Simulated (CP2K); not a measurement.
# BNH3ClO (SMILES NB(O)Cl) at PM3

What is the vertical electron affinity of BNH3ClO at PM3? 

The results are computed with CP2K 2026.2.

5 further runs of the same task are left out: 3 that didn't finish, 2 set aside as unsound or not needed. Runs told in other sessions of the task aren't counted.

## (1) The system as given

BNH3ClO has 7 atoms, charge 0, and is taken as a singlet. As SMILES, `NB(O)Cl`. Geometry: relaxed at PBE0-D4/def2-TZVP. This is one conformer, not always the lowest.

Bond lengths: N1–B2 1.393 Å, B2–O3 1.360 Å, B2–Cl4 1.788 Å, N1–H5 1.002 Å, N1–H6 1.005 Å, O3–H7 0.959 Å. Angles: N1–B2–O3 120.7°, N1–B2–Cl4 119.3°, O3–B2–Cl4 120.0°, B2–N1–H5 122.9°, B2–N1–H6 121.7°, B2–O3–H7 113.0°, H5–N1–H6 115.4°.

## (2) A single-point energy at PM3

Contents of qs.inp:

```
&FORCE_EVAL
 METHOD QS
 &DFT
  CHARGE 0
  MULTIPLICITY 1
  &QS
   METHOD PM3
   EPS_DEFAULT 1.0E-10
   &SE
    &COULOMB
     CUTOFF [angstrom] 50
     RC_RANGE [angstrom] 0
    &END COULOMB
    &EXCHANGE
     CUTOFF [angstrom] 50
     RC_RANGE [angstrom] 0
    &END EXCHANGE
   &END SE
  &END QS
  &POISSON
   PERIODIC NONE
   POISSON_SOLVER ANALYTIC
  &END POISSON
  &SCF
   SCF_GUESS ATOMIC
   EPS_SCF 1.0E-07
   MAX_SCF 150
   ADDED_MOS 8
   &DIAGONALIZATION
    ALGORITHM STANDARD
   &END DIAGONALIZATION
   &MIXING
    METHOD DIRECT_P_MIXING
    ALPHA 0.4
   &END MIXING
  &END SCF
  &PRINT
   &MOMENTS
    PERIODIC F
    REFERENCE COM
    MAX_MOMENT 1
   &END MOMENTS
   &MO ON
    ENERGIES T
    OCCUPATION_NUMBERS T
    NDIGITS 6
    &EACH
     QS_SCF 0
    &END EACH
    ADD_LAST NUMERIC
   &END MO
   &HIRSHFELD OFF
   &END HIRSHFELD
  &END PRINT
 &END DFT
 &SUBSYS
  &CELL
   ABC [angstrom] 12.7 13.2 12
   PERIODIC NONE
  &END CELL
  &COORD
   N      5.766600     7.499050     6.249600
   B      6.347600     6.234750     6.180700
   O      7.383700     5.900250     6.996400
   Cl     5.716700     5.045750     5.003600
   H      5.002500     7.780150     5.664900
   H      6.092400     8.194550     6.897400
   H      7.697500     5.005450     6.855500
  &END COORD
 &END SUBSYS
&END FORCE_EVAL
&GLOBAL
 PROJECT qs
 RUN_TYPE ENERGY
 PRINT_LEVEL MEDIUM
&END GLOBAL
```

Started as:

```
OMP_NUM_THREADS=1 cp2k.psmp -i qs.inp -o qs.out
```

The program printed:

```text
CP2K| version string:                                       CP2K version 2026.2
[...]
 GLOBAL| Method name                                                        CP2K
[...]
 GLOBAL| Run type                                                         ENERGY
[...]
 *** WARNING in qs_environment.F:2210 :: More added MOs requested than     ***
 *** available. The full set of unoccupied MOs will be used. Use           ***
 *** 'ADDED_MOS -1' to always use all available MOs and to get rid of this ***
[...]
                             - Atoms:                                          7
[...]
                             - Spherical basis functions:                     19
[...]
 Number of electrons:                                                         24
[...]
     1 P_Mix/Diag. 0.40E+00    0.0     0.74495220       -27.5320297213 -2.75E+01
[...]
    20 DIIS/Diag.  0.61E-07    0.0     0.00000010       -32.3762223898 -3.13E-13
  *** SCF run converged in    20 steps ***
  Core-core repulsion energy [eV]:                           1365.92645018939197
  Core Hamiltonian energy [eV]:                             -1391.23050718022250
  Two-electron integral energy [eV]:                        -1711.39551656449066
  Electronic energy [eV]:                                   -2246.92826546246761
  Total energy [eV]:                                         -881.00181527307575
  Atomic reference energy [eV]:                               874.88329477215245
  Heat of formation [kcal/mol]:                              -141.09644585104186
[...]
 SE_DIPOLE| Moment [Debye]         -0.03852785      -2.31058422      -1.16491544
 SE_DIPOLE| Derivative [a.u.]       0.00000000       0.00000000       0.00000000
 ENERGY| Total FORCE_EVAL ( QS ) energy [hartree]            -32.376222389763086
[...]
```

It took 0.28 s on 1 thread of Arm Neoverse V1, shared host.

## (3) The doublet anion, same level

Contents of qs.inp:

```
&GLOBAL
  PROJECT_NAME qs
  RUN_TYPE ENERGY
  PRINT_LEVEL MEDIUM
&END GLOBAL

&FORCE_EVAL
  METHOD QS
  &DFT
    CHARGE -1
    MULTIPLICITY 2
    LSD T
    &QS
      METHOD PM3
      EPS_DEFAULT 1.0E-10
      &SE
        &COULOMB
          CUTOFF [angstrom] 50
          RC_RANGE [angstrom] 0
        &END COULOMB
        &EXCHANGE
          CUTOFF [angstrom] 50
          RC_RANGE [angstrom] 0
        &END EXCHANGE
      &END SE
    &END QS
    &POISSON
      PERIODIC NONE
      POISSON_SOLVER ANALYTIC
    &END POISSON
    &SCF
      SCF_GUESS ATOMIC
      EPS_SCF 1.0E-07
      MAX_SCF 40
      &OT
        MINIMIZER CG
        PRECONDITIONER FULL_SINGLE_INVERSE
      &END OT
      &OUTER_SCF
        EPS_SCF 1.0E-07
        MAX_SCF 10
      &END OUTER_SCF
    &END SCF
    &PRINT
      &MOMENTS
        PERIODIC F
        REFERENCE COM
        MAX_MOMENT 1
      &END MOMENTS
      &MO_CUBES
        NLUMO 3
        NHOMO -1
        WRITE_CUBE F
      &END MO_CUBES
      &HIRSHFELD OFF
      &END HIRSHFELD
    &END PRINT
  &END DFT
  &SUBSYS
    &CELL
      ABC 12.7 13.2 12
      PERIODIC NONE
    &END CELL
    &COORD
      N      5.766600     7.499050     6.249600
      B      6.347600     6.234750     6.180700
      O      7.383700     5.900250     6.996400
      Cl     5.716700     5.045750     5.003600
      H      5.002500     7.780150     5.664900
      H      6.092400     8.194550     6.897400
      H      7.697500     5.005450     6.855500
    &END COORD
  &END SUBSYS
&END FORCE_EVAL
```

Started as:

```
OMP_NUM_THREADS=1 cp2k.psmp qs.inp > qs.out
```

The program printed:

```text
CP2K| version string:                                       CP2K version 2026.2
[...]
 GLOBAL| Method name                                                        CP2K
[...]
 GLOBAL| Run type                                                         ENERGY
[...]
                             - Atoms:                                          7
[...]
                             - Spherical basis functions:                     19
[...]
 Number of electrons:                                                         13
[...]
     1 OT CG       0.80E-01    0.0     0.21290927       -28.1730871286 -2.82E+01
[...]
    23 OT CG       0.29E+00    0.0     0.00000006       -32.3943578571 -8.38E-13
  *** SCF run converged in    23 steps ***
  Core-core repulsion energy [eV]:                           1365.92645018939197
  Core Hamiltonian energy [eV]:                             -1410.89120691695871
  Two-electron integral energy [eV]:                        -1673.06109941894533
  Electronic energy [eV]:                                   -2247.42175662643149
  Total energy [eV]:                                         -881.49530643703929
  Atomic reference energy [eV]:                               874.88329477215245
  Heat of formation [kcal/mol]:                              -152.47662334389349
[...]
 SE_DIPOLE| Moment [Debye]          0.91301877      -1.82032043      -0.02670975
 SE_DIPOLE| Derivative [a.u.]       0.00000000       0.00000000       0.00000000
 *** WARNING in qs_scf_post_se.F:140 :: Printing of MO cube files not ***
 *** implemented for Semi-Empirical method.                           ***
 ENERGY| Total FORCE_EVAL ( QS ) energy [hartree]            -32.394357857130899
[...]
```

It took 1.4 s on 1 thread of Arm Neoverse V1, shared host.

## (4) Results

At PM3:

```
                                         quantity            value
                    singlet BNH3ClO: total energy     -32.37622 Eh
                   singlet BNH3ClO: dipole moment           2.59 D
                     singlet BNH3ClO: HOMO energy        -10.22 eV
                     singlet BNH3ClO: LUMO energy          0.03 eV
                   singlet BNH3ClO: HOMO–LUMO gap         10.25 eV
               singlet BNH3ClO: heat of formation  -141.1 kcal/mol
                      doublet anion: total energy     -32.39436 Eh
                 doublet anion: heat of formation  -152.5 kcal/mol
vertical electron affinity (to the doublet anion)         0.493 eV
```

**Reading.** At fixed nuclei the extra electron is bound by 0.49 eV (47.6 kJ/mol). A minimal valence basis can't be trusted even for the sign of an electron affinity.
